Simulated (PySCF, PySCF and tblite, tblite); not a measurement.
# C₅H₉NO: a scan of ring puckering, part 3 of 4

PySCF and tblite. Atoms count from 0. Earlier steps stand in the parts before.

### 15 Shieldings, coordinate held at 25.7: PBE0/pcSseg-1

Job settings and geometry (Å):

```
{"job": {"kind": "nmr", "xc": "PBE0", "basis": "pcSseg-1", "every": 1, "pop": false}, "charge": 0, "multiplicity": 1}
C      2.292599     0.274519     0.382279
O      1.789627    -0.730888    -0.471450
C      0.450601    -1.057321    -0.232780
C     -0.528782     0.004539    -0.718861
C     -2.014189    -0.324119    -0.424221
C     -1.668850     0.475219     0.786664
N     -0.717920     1.151327     0.252757
H      2.331361    -0.081948     1.419282
H      3.300096     0.492600     0.034150
H      1.676192     1.177148     0.342014
H      0.268493    -1.977443    -0.797888
H      0.275816    -1.251319     0.838439
H     -0.261487     0.316598    -1.733698
H     -2.319047    -1.371237    -0.352288
H     -2.685521     0.224570    -1.074594
H     -2.200522     0.700347     1.698205
```

The log of the run:

```text
coarse grid: 13160 points
cycle   1  E = -325.2888690566  dE =  9.994e-01  |g| = 5.702e-01  |ddm| = 3.461e+00
cycle   2  E = -325.1969055799  dE =  9.196e-02  |g| = 9.014e-01  |ddm| = 1.354e+00
cycle   3  E = -325.3532297440  dE = -1.563e-01  |g| = 1.190e-01  |ddm| = 8.948e-01
cycle   4  E = -325.3553527062  dE = -2.123e-03  |g| = 6.892e-02  |ddm| = 1.195e-01
cycle   5  E = -325.3563153345  dE = -9.626e-04  |g| = 1.475e-02  |ddm| = 5.475e-02
cycle   6  E = -325.3563586118  dE = -4.328e-05  |g| = 4.609e-03  |ddm| = 1.521e-02
cycle   7  E = -325.3563631064  dE = -4.495e-06  |g| = 5.399e-04  |ddm| = 3.933e-03
final grid: 126592 points
cycle   8  E = -325.4086744532  dE = -3.268e-05  |g| = 1.180e-02  |ddm| = 3.497e-02
cycle   9  E = -325.4086475098  dE =  2.694e-05  |g| = 1.700e-02  |ddm| = 2.124e-02
cycle  10  E = -325.4087017068  dE = -5.420e-05  |g| = 1.634e-03  |ddm| = 1.294e-02
cycle  11  E = -325.4087022700  dE = -5.632e-07  |g| = 4.028e-04  |ddm| = 1.468e-03
cycle  12  E = -325.4087022947  dE = -2.470e-08  |g| = 2.105e-04  |ddm| = 4.592e-04
cycle  13  E = -325.4087023040  dE = -9.349e-09  |g| = 3.561e-05  |ddm| = 1.791e-04
cycle  14  E = -325.4087023043  dE = -2.541e-10  |g| = 8.617e-06  |ddm| = 3.478e-05
converged SCF energy = -325.4087023043

GIAO shielding tensors (ppm)
atom      isotropic    diamagn.    paramagn.     s11        s22        s33       span
  0 C      126.500     246.492    -119.992     94.083    106.449    178.969     84.887
  1 O      290.713     393.255    -102.543    220.108    310.512    341.517    121.409
  2 C       97.295     244.640    -147.344     62.662    101.791    127.433     64.771
  3 C      110.843     248.512    -137.669     82.341    119.738    130.449     48.108
  4 C      147.999     255.754    -107.755    130.035    142.114    171.847     41.812
  5 C      -13.525     254.912    -268.437   -139.232    -23.930    122.588    261.821
  6 N     -217.062     324.612    -541.674   -609.504   -230.718    189.037    798.541
  7 H       28.659      29.487      -0.828     25.344     26.369     34.264      8.921
  8 H       27.963      28.376      -0.413     24.235     25.866     33.789      9.554
  9 H       27.414      30.284      -2.870     23.174     27.130     31.938      8.764
 10 H       27.017      29.844      -2.828     22.476     28.020     30.553      8.077
 11 H       28.971      30.876      -1.905     25.240     29.306     32.368      7.128
 12 H       27.258      31.806      -4.548     24.928     27.003     29.844      4.916
 13 H       29.398      31.166      -1.768     25.808     27.924     34.462      8.654
 14 H       28.477      31.204      -2.727     25.309     27.557     32.563      7.254
 15 H       22.817      31.281      -8.464     20.115     23.435     24.900      4.785
```

Run time: 19 s. Hardware: 1 thread of Intel Xeon at 2.80GHz, shared host; peak memory 0.81 GiB.

Key values: HOMO -7.10 eV, LUMO -0.70 eV; dipole 2.26 D.

### 16 Couplings, coordinate held at -31.8: B3LYP/6-31G*+pcJ-1

Job settings and geometry (Å):

```
{"job": {"kind": "j", "xc": "B3LYP", "basis": {"default": "6-31G*", "H": "pcJ-1"}, "nuclei": ["H"], "every": 2, "pop": false}, "charge": 0, "multiplicity": 1}
C      2.379267     0.202813     0.311250
O      1.821581    -0.601652    -0.704039
C      0.538514    -1.079286    -0.392777
C     -0.526347     0.014865    -0.394099
C     -2.012798    -0.400488    -0.292190
C     -2.001597     0.861273     0.501269
N     -0.806088     0.746834     0.946451
H      2.475386    -0.361676     1.246035
H      3.365548     0.498275    -0.040327
H      1.769874     1.090703     0.502797
H      0.298167    -1.806951    -1.174617
H      0.540778    -1.586465     0.584220
H     -0.321841     0.744258    -1.170321
H     -2.140211    -1.265998     0.345704
H     -2.597046    -0.502240    -1.210987
H     -2.790949     1.485265     0.895903
```

The log of the run:

```text
coarse grid: 13160 points
cycle   1  E = -325.7883450972  dE =  9.451e-01  |g| = 6.343e-01  |ddm| = 3.488e+00
cycle   2  E = -325.6459063375  dE =  1.424e-01  |g| = 1.051e+00  |ddm| = 1.587e+00
cycle   3  E = -325.8708745229  dE = -2.250e-01  |g| = 1.558e-01  |ddm| = 1.064e+00
cycle   4  E = -325.8750471143  dE = -4.173e-03  |g| = 8.338e-02  |ddm| = 1.734e-01
cycle   5  E = -325.8764756933  dE = -1.429e-03  |g| = 2.176e-02  |ddm| = 7.692e-02
cycle   6  E = -325.8765789063  dE = -1.032e-04  |g| = 4.959e-03  |ddm| = 2.218e-02
cycle   7  E = -325.8765841750  dE = -5.269e-06  |g| = 8.729e-04  |ddm| = 4.604e-03
final grid: 126592 points
cycle   8  E = -325.8216835094  dE = -4.127e-05  |g| = 7.301e-03  |ddm| = 2.462e-02
cycle   9  E = -325.8216759524  dE =  7.557e-06  |g| = 9.401e-03  |ddm| = 1.480e-02
cycle  10  E = -325.8216966683  dE = -2.072e-05  |g| = 1.203e-03  |ddm| = 8.554e-03
cycle  11  E = -325.8216969617  dE = -2.934e-07  |g| = 2.586e-04  |ddm| = 1.233e-03
cycle  12  E = -325.8216969694  dE = -7.670e-09  |g| = 1.658e-04  |ddm| = 2.985e-04
cycle  13  E = -325.8216969750  dE = -5.665e-09  |g| = 4.749e-05  |ddm| = 1.574e-04
cycle  14  E = -325.8216969755  dE = -4.754e-10  |g| = 1.224e-05  |ddm| = 4.406e-05
converged SCF energy = -325.8216969755

Indirect spin-spin couplings (Hz)
  i      j    bonds     total        FC       PSO       DSO        SD
  7 H    8 H    2    -11.782   -11.163     1.962    -2.581         -
  7 H    9 H    2     -9.875    -9.415     1.724    -2.184         -
  7 H   10 H    4     -0.892    -0.340     1.146    -1.699         -
  7 H   11 H    4      0.850     0.281    -1.222     1.792         -
  7 H   12 H    5     -0.379    -0.025     0.826    -1.180         -
  7 H   14 H    6     -0.321    -0.011     0.727    -1.038         -
  7 H   15 H    7     -0.304    -0.027     0.551    -0.828         -
  8 H    9 H    2    -11.190   -10.598     1.917    -2.508         -
  8 H   11 H    4     -0.912    -0.311     1.217    -1.817         -
  8 H   12 H    5     -0.220    -0.002     0.438    -0.657         -
  8 H   13 H    6     -0.292     0.038     0.754    -1.085         -
  8 H   14 H    6     -0.315    -0.003     0.712    -1.024         -
  8 H   15 H    7     -0.289     0.023     0.653    -0.965         -
  9 H   10 H    4     -1.333    -0.672     1.359    -2.020         -
  9 H   11 H    4      0.590     0.706     0.285    -0.400         -
  9 H   12 H    5      0.436    -0.025    -1.042     1.504         -
  9 H   14 H    6     -0.272    -0.010     0.616    -0.877         -
  9 H   15 H    7     -0.170     0.040     0.326    -0.536         -
 10 H   11 H    2    -12.900   -12.555     1.520    -1.865         -
 10 H   12 H    3      0.588     0.727     0.548    -0.687         -
 10 H   13 H    4     -0.267    -0.436    -0.283     0.453         -
 10 H   14 H    4     -0.313    -0.380    -0.165     0.232         -
 10 H   15 H    5     -0.179     0.287     1.025    -1.491         -
 11 H   12 H    3      8.490     9.326     1.690    -2.526         -
 11 H   13 H    4      0.190    -0.263    -0.904     1.357         -
 11 H   14 H    4     -0.475    -0.121     0.865    -1.219         -
 11 H   15 H    5     -0.215     0.245     0.829    -1.290         -
 12 H   13 H    3      5.159     6.029     1.888    -2.759         -
 12 H   14 H    3      3.460     3.452     0.230    -0.223         -
 12 H   15 H    4     -2.819    -2.254     1.033    -1.598         -
 13 H   14 H    2     -9.116    -8.647     2.034    -2.503         -
 13 H   15 H    3     -0.194     0.385     1.109    -1.688         -
 14 H   15 H    3     -1.745    -1.335     0.977    -1.387         -
```

Wall time 23 s (1 thread of Intel Xeon at 2.80GHz, shared host); peak memory 0.88 GiB.

This run: HOMO -6.54 eV, LUMO -0.78 eV; dipole 1.99 D.

### 17 Couplings, coordinate held at -6.7: B3LYP/6-31G*+pcJ-1

Job settings and geometry (Å):

```
{"job": {"kind": "j", "xc": "B3LYP", "basis": {"default": "6-31G*", "H": "pcJ-1"}, "nuclei": ["H"], "every": 2, "pop": false}, "charge": 0, "multiplicity": 1}
C      2.367928     0.222373     0.330186
O      1.827923    -0.680676    -0.610584
C      0.514472    -1.076349    -0.317447
C     -0.515343     0.036745    -0.503401
C     -2.008701    -0.356834    -0.360238
C     -1.962439     0.729512     0.661179
N     -0.705120     0.954498     0.648710
H      2.414643    -0.235950     1.325338
H      3.374372     0.452866    -0.013091
H      1.775415     1.138634     0.393918
H      0.287987    -1.885540    -1.018877
H      0.447965    -1.463421     0.711487
H     -0.288673     0.603580    -1.407534
H     -2.164739    -1.347829     0.059786
H     -2.648971    -0.218920    -1.230219
H     -2.704527     1.178272     1.300409
```

The log of the run:

```text
coarse grid: 13160 points
cycle   1  E = -325.8214211755  dE =  9.482e-01  |g| = 6.328e-01  |ddm| = 3.497e+00
cycle   2  E = -325.6985764679  dE =  1.228e-01  |g| = 1.011e+00  |ddm| = 1.532e+00
cycle   3  E = -325.9050062146  dE = -2.064e-01  |g| = 1.309e-01  |ddm| = 1.010e+00
cycle   4  E = -325.9079657858  dE = -2.960e-03  |g| = 6.876e-02  |ddm| = 1.415e-01
cycle   5  E = -325.9089356719  dE = -9.699e-04  |g| = 2.105e-02  |ddm| = 6.303e-02
cycle   6  E = -325.9090297196  dE = -9.405e-05  |g| = 4.854e-03  |ddm| = 2.068e-02
cycle   7  E = -325.9090347342  dE = -5.015e-06  |g| = 6.560e-04  |ddm| = 4.166e-03
final grid: 126592 points
cycle   8  E = -325.8539093673  dE = -4.161e-05  |g| = 7.017e-03  |ddm| = 2.728e-02
cycle   9  E = -325.8539025231  dE =  6.844e-06  |g| = 9.051e-03  |ddm| = 1.399e-02
cycle  10  E = -325.8539214031  dE = -1.888e-05  |g| = 1.337e-03  |ddm| = 8.079e-03
cycle  11  E = -325.8539217654  dE = -3.623e-07  |g| = 3.289e-04  |ddm| = 1.282e-03
cycle  12  E = -325.8539217816  dE = -1.621e-08  |g| = 1.841e-04  |ddm| = 3.426e-04
cycle  13  E = -325.8539217887  dE = -7.082e-09  |g| = 3.594e-05  |ddm| = 1.648e-04
cycle  14  E = -325.8539217890  dE = -2.600e-10  |g| = 9.057e-06  |ddm| = 3.506e-05
converged SCF energy = -325.8539217890

Indirect spin-spin couplings (Hz)
  i      j    bonds     total        FC       PSO       DSO        SD
  7 H    8 H    2    -11.832   -11.217     1.954    -2.569         -
  7 H    9 H    2     -9.711    -9.252     1.722    -2.181         -
  7 H   10 H    4     -0.887    -0.337     1.139    -1.689         -
  7 H   11 H    4      0.864     0.306    -1.210     1.768         -
  7 H   12 H    5     -0.422    -0.044     0.889    -1.266         -
  7 H   14 H    6     -0.311     0.015     0.755    -1.081         -
  7 H   15 H    7     -0.215     0.007     0.429    -0.651         -
  8 H    9 H    2    -11.364   -10.779     1.915    -2.500         -
  8 H   11 H    4     -0.935    -0.334     1.219    -1.820         -
  8 H   12 H    5     -0.172     0.054     0.475    -0.701         -
  8 H   13 H    6     -0.320     0.013     0.758    -1.091         -
  8 H   14 H    6     -0.357    -0.042     0.720    -1.035         -
  8 H   15 H    7     -0.325     0.005     0.684    -1.014         -
  9 H   10 H    4     -1.329    -0.668     1.359    -2.020         -
  9 H   11 H    4      0.597     0.705     0.251    -0.359         -
  9 H   12 H    5      0.329    -0.047    -0.832     1.208         -
  9 H   13 H    6     -0.217     0.038     0.589    -0.843         -
  9 H   14 H    6     -0.284    -0.031     0.590    -0.844         -
  9 H   15 H    7     -0.198     0.039     0.392    -0.629         -
 10 H   11 H    2    -12.635   -12.302     1.491    -1.825         -
 10 H   12 H    3      1.488     1.567     0.434    -0.512         -
 10 H   13 H    4      0.290    -0.054    -0.643     0.988         -
 10 H   15 H    5     -0.424     0.052     1.005    -1.480         -
 11 H   12 H    3      9.438    10.285     1.724    -2.571         -
 11 H   13 H    4      0.228    -0.200    -0.835     1.263         -
 11 H   14 H    4     -0.627    -0.198     1.031    -1.460         -
 12 H   13 H    3      1.967     2.711     1.647    -2.392         -
 12 H   14 H    3      4.525     4.376     0.002     0.147         -
 12 H   15 H    4     -3.083    -2.306     1.323    -2.099         -
 13 H   14 H    2    -16.394   -15.985     2.032    -2.441         -
 13 H   15 H    3      0.366     0.823     1.019    -1.476         -
 14 H   15 H    3     -0.201     0.233     1.034    -1.467         -
```

It took 23 s on 1 thread of Intel Xeon at 2.80GHz, shared host; peak memory 0.88 GiB.

In short: HOMO -6.68 eV, LUMO -0.22 eV; dipole 2.26 D.

### 18 Couplings, coordinate held at 19.6: B3LYP/6-31G*+pcJ-1

Job settings and geometry (Å):

```
{"job": {"kind": "j", "xc": "B3LYP", "basis": {"default": "6-31G*", "H": "pcJ-1"}, "nuclei": ["H"], "every": 2, "pop": false}, "charge": 0, "multiplicity": 1}
C      2.299504     0.266177     0.374420
O      1.797318    -0.731469    -0.488742
C      0.460017    -1.062813    -0.247835
C     -0.522126     0.018934    -0.689053
C     -2.005806    -0.331634    -0.407995
C     -1.720875     0.524136     0.780492
N     -0.688974     1.121269     0.310449
H      2.338678    -0.099489     1.408003
H      3.305840     0.489123     0.026921
H      1.681696     1.167658     0.342883
H      0.270414    -1.963779    -0.839752
H      0.294888    -1.289219     0.818105
H     -0.258564     0.365321    -1.692528
H     -2.283621    -1.380677    -0.288932
H     -2.680643     0.162568    -1.100015
H     -2.289492     0.789712     1.657295
```

The log of the run:

```text
coarse grid: 13160 points
cycle   1  E = -325.8114314889  dE =  9.623e-01  |g| = 6.303e-01  |ddm| = 3.492e+00
cycle   2  E = -325.6756621112  dE =  1.358e-01  |g| = 1.036e+00  |ddm| = 1.581e+00
cycle   3  E = -325.8935682465  dE = -2.179e-01  |g| = 1.406e-01  |ddm| = 1.071e+00
cycle   4  E = -325.8970383045  dE = -3.470e-03  |g| = 7.339e-02  |ddm| = 1.555e-01
cycle   5  E = -325.8981393510  dE = -1.101e-03  |g| = 2.183e-02  |ddm| = 6.752e-02
cycle   6  E = -325.8982415969  dE = -1.022e-04  |g| = 5.081e-03  |ddm| = 2.240e-02
cycle   7  E = -325.8982471198  dE = -5.523e-06  |g| = 6.556e-04  |ddm| = 4.729e-03
final grid: 126592 points
cycle   8  E = -325.8430055868  dE = -4.003e-05  |g| = 6.843e-03  |ddm| = 2.613e-02
cycle   9  E = -325.8429987571  dE =  6.830e-06  |g| = 8.896e-03  |ddm| = 1.419e-02
cycle  10  E = -325.8430169228  dE = -1.817e-05  |g| = 1.361e-03  |ddm| = 8.249e-03
cycle  11  E = -325.8430172975  dE = -3.747e-07  |g| = 3.607e-04  |ddm| = 1.293e-03
cycle  12  E = -325.8430173180  dE = -2.051e-08  |g| = 1.945e-04  |ddm| = 4.068e-04
cycle  13  E = -325.8430173260  dE = -7.924e-09  |g| = 3.549e-05  |ddm| = 1.790e-04
cycle  14  E = -325.8430173262  dE = -2.506e-10  |g| = 8.774e-06  |ddm| = 3.408e-05
converged SCF energy = -325.8430173262

Indirect spin-spin couplings (Hz)
  i      j    bonds     total        FC       PSO       DSO        SD
  7 H    8 H    2    -11.587   -10.973     1.956    -2.570         -
  7 H    9 H    2     -9.724    -9.273     1.705    -2.156         -
  7 H   10 H    4     -0.927    -0.387     1.106    -1.646         -
  7 H   11 H    4      0.824     0.304    -1.161     1.681         -
  7 H   12 H    5     -0.437    -0.019     0.972    -1.389         -
  7 H   13 H    6     -0.215    -0.018     0.453    -0.650         -
  7 H   14 H    6     -0.364    -0.027     0.787    -1.125         -
  8 H    9 H    2    -11.839   -11.261     1.890    -2.468         -
  8 H   11 H    4     -1.011    -0.394     1.236    -1.853         -
  8 H   12 H    5     -0.200     0.022     0.467    -0.689         -
  8 H   13 H    6     -0.289     0.055     0.778    -1.122         -
  8 H   14 H    6     -0.317     0.010     0.749    -1.076         -
  8 H   15 H    7     -0.408    -0.075     0.705    -1.037         -
  9 H   10 H    4     -1.392    -0.719     1.360    -2.033         -
  9 H   11 H    4      0.512     0.541     0.053    -0.083         -
  9 H   12 H    5      0.201    -0.045    -0.535     0.781         -
  9 H   13 H    6     -0.219     0.081     0.679    -0.979         -
  9 H   15 H    7     -0.367    -0.184     0.314    -0.497         -
 10 H   11 H    2    -11.956   -11.631     1.428    -1.753         -
 10 H   12 H    3      1.860     1.879     0.310    -0.329         -
 10 H   13 H    4      0.408    -0.001    -0.811     1.220         -
 10 H   14 H    4      0.502     0.796     0.672    -0.966         -
 10 H   15 H    5     -0.572    -0.118     0.971    -1.425         -
 11 H   12 H    3      8.386     9.259     1.733    -2.605         -
 11 H   14 H    4     -0.901    -0.409     1.200    -1.691         -
 11 H   15 H    5      0.515     0.582     0.136    -0.204         -
 12 H   13 H    3      0.333     0.878     1.265    -1.811         -
 12 H   14 H    3      4.855     4.729     0.012     0.114         -
 12 H   15 H    4      4.411     5.305     1.571    -2.466         -
 13 H   14 H    2    -13.808   -13.361     2.035    -2.482         -
 13 H   15 H    3     -0.951    -0.528     0.985    -1.408         -
 14 H   15 H    3      0.551     1.051     1.063    -1.563         -
```

It took 23 s on 1 thread of Intel Xeon at 2.80GHz, shared host; peak memory 0.88 GiB.

This run: HOMO -6.66 eV, LUMO -0.49 eV; dipole 2.21 D.

### 19 Couplings, coordinate held at -19.5: B3LYP/6-31G*+pcJ-1

Job settings and geometry (Å):

```
{"job": {"kind": "j", "xc": "B3LYP", "basis": {"default": "6-31G*", "H": "pcJ-1"}, "nuclei": ["H"], "every": 2, "pop": false}, "charge": 0, "multiplicity": 1}
C      2.388537     0.200951     0.320589
O      1.825221    -0.629056    -0.671404
C      0.530191    -1.072816    -0.358530
C     -0.525526     0.027573    -0.438659
C     -2.017028    -0.379247    -0.328467
C     -2.016350     0.812679     0.567718
N     -0.758173     0.858525     0.794508
H      2.486437    -0.341054     1.268813
H      3.374933     0.482404    -0.042476
H      1.782811     1.095255     0.490104
H      0.296231    -1.841012    -1.102499
H      0.509331    -1.525160     0.645047
H     -0.320698     0.682968    -1.282504
H     -2.142205    -1.297963     0.236105
H     -2.628823    -0.402913    -1.231736
H     -2.796423     1.351459     1.081401
```

The log of the run:

```text
coarse grid: 13160 points
cycle   1  E = -325.8110908055  dE =  9.451e-01  |g| = 6.324e-01  |ddm| = 3.491e+00
cycle   2  E = -325.6835338118  dE =  1.276e-01  |g| = 1.020e+00  |ddm| = 1.547e+00
cycle   3  E = -325.8942182148  dE = -2.107e-01  |g| = 1.371e-01  |ddm| = 1.024e+00
cycle   4  E = -325.8974150627  dE = -3.197e-03  |g| = 7.381e-02  |ddm| = 1.494e-01
cycle   5  E = -325.8985338379  dE = -1.119e-03  |g| = 2.140e-02  |ddm| = 6.775e-02
cycle   6  E = -325.8986319030  dE = -9.807e-05  |g| = 4.845e-03  |ddm| = 2.123e-02
cycle   7  E = -325.8986369143  dE = -5.011e-06  |g| = 7.376e-04  |ddm| = 4.329e-03
final grid: 126592 points
cycle   8  E = -325.8438589891  dE = -4.189e-05  |g| = 7.017e-03  |ddm| = 2.442e-02
cycle   9  E = -325.8438521327  dE =  6.856e-06  |g| = 9.042e-03  |ddm| = 1.398e-02
cycle  10  E = -325.8438710482  dE = -1.892e-05  |g| = 1.245e-03  |ddm| = 8.092e-03
cycle  11  E = -325.8438713573  dE = -3.090e-07  |g| = 3.193e-04  |ddm| = 1.256e-03
cycle  12  E = -325.8438713713  dE = -1.404e-08  |g| = 1.878e-04  |ddm| = 3.427e-04
cycle  13  E = -325.8438713788  dE = -7.473e-09  |g| = 4.040e-05  |ddm| = 1.687e-04
cycle  14  E = -325.8438713791  dE = -3.362e-10  |g| = 1.055e-05  |ddm| = 3.859e-05
converged SCF energy = -325.8438713791

Indirect spin-spin couplings (Hz)
  i      j    bonds     total        FC       PSO       DSO        SD
  7 H    8 H    2    -11.831   -11.213     1.960    -2.578         -
  7 H    9 H    2     -9.687    -9.223     1.733    -2.197         -
  7 H   10 H    4     -0.849    -0.306     1.126    -1.668         -
  7 H   11 H    4      0.835     0.271    -1.215     1.779         -
  7 H   12 H    5     -0.411    -0.038     0.871    -1.243         -
  7 H   14 H    6     -0.313     0.002     0.736    -1.051         -
  7 H   15 H    7     -0.264    -0.006     0.507    -0.765         -
  8 H    9 H    2    -11.264   -10.673     1.921    -2.512         -
  8 H   11 H    4     -0.921    -0.317     1.227    -1.831         -
  8 H   12 H    5     -0.190     0.028     0.447    -0.665         -
  8 H   13 H    6     -0.322     0.008     0.751    -1.081         -
  8 H   14 H    6     -0.329    -0.018     0.709    -1.020         -
  8 H   15 H    7     -0.295     0.025     0.664    -0.984         -
  9 H   10 H    4     -1.328    -0.664     1.366    -2.030         -
  9 H   11 H    4      0.606     0.694     0.218    -0.306         -
  9 H   12 H    5      0.348    -0.041    -0.876     1.265         -
  9 H   13 H    6     -0.190     0.034     0.523    -0.747         -
  9 H   14 H    6     -0.279    -0.017     0.614    -0.875         -
  9 H   15 H    7     -0.150     0.078     0.364    -0.592         -
 10 H   11 H    2    -12.868   -12.528     1.508    -1.848         -
 10 H   12 H    3      0.995     1.102     0.489    -0.596         -
 10 H   15 H    5     -0.284     0.189     1.017    -1.490         -
 11 H   12 H    3      9.308    10.147     1.711    -2.550         -
 11 H   13 H    4      0.223    -0.233    -0.904     1.360         -
 11 H   14 H    4     -0.537    -0.152     0.934    -1.319         -
 11 H   15 H    5     -0.244     0.166     0.719    -1.130         -
 12 H   13 H    3      3.335     4.159     1.798    -2.622         -
 12 H   14 H    3      4.241     4.161     0.118    -0.039         -
 12 H   15 H    4     -4.122    -3.442     1.181    -1.860         -
 13 H   14 H    2    -13.648   -13.211     2.027    -2.464         -
 13 H   15 H    3      0.492     0.999     1.050    -1.557         -
 14 H   15 H    3     -0.938    -0.513     1.018    -1.443         -
```

Run time: 23 s. Hardware: 1 thread of Intel Xeon at 2.80GHz, shared host; peak memory 0.97 GiB.

This run: HOMO -6.68 eV, LUMO -0.46 eV; dipole 2.15 D.

(Part 3 of 4 ends here.)
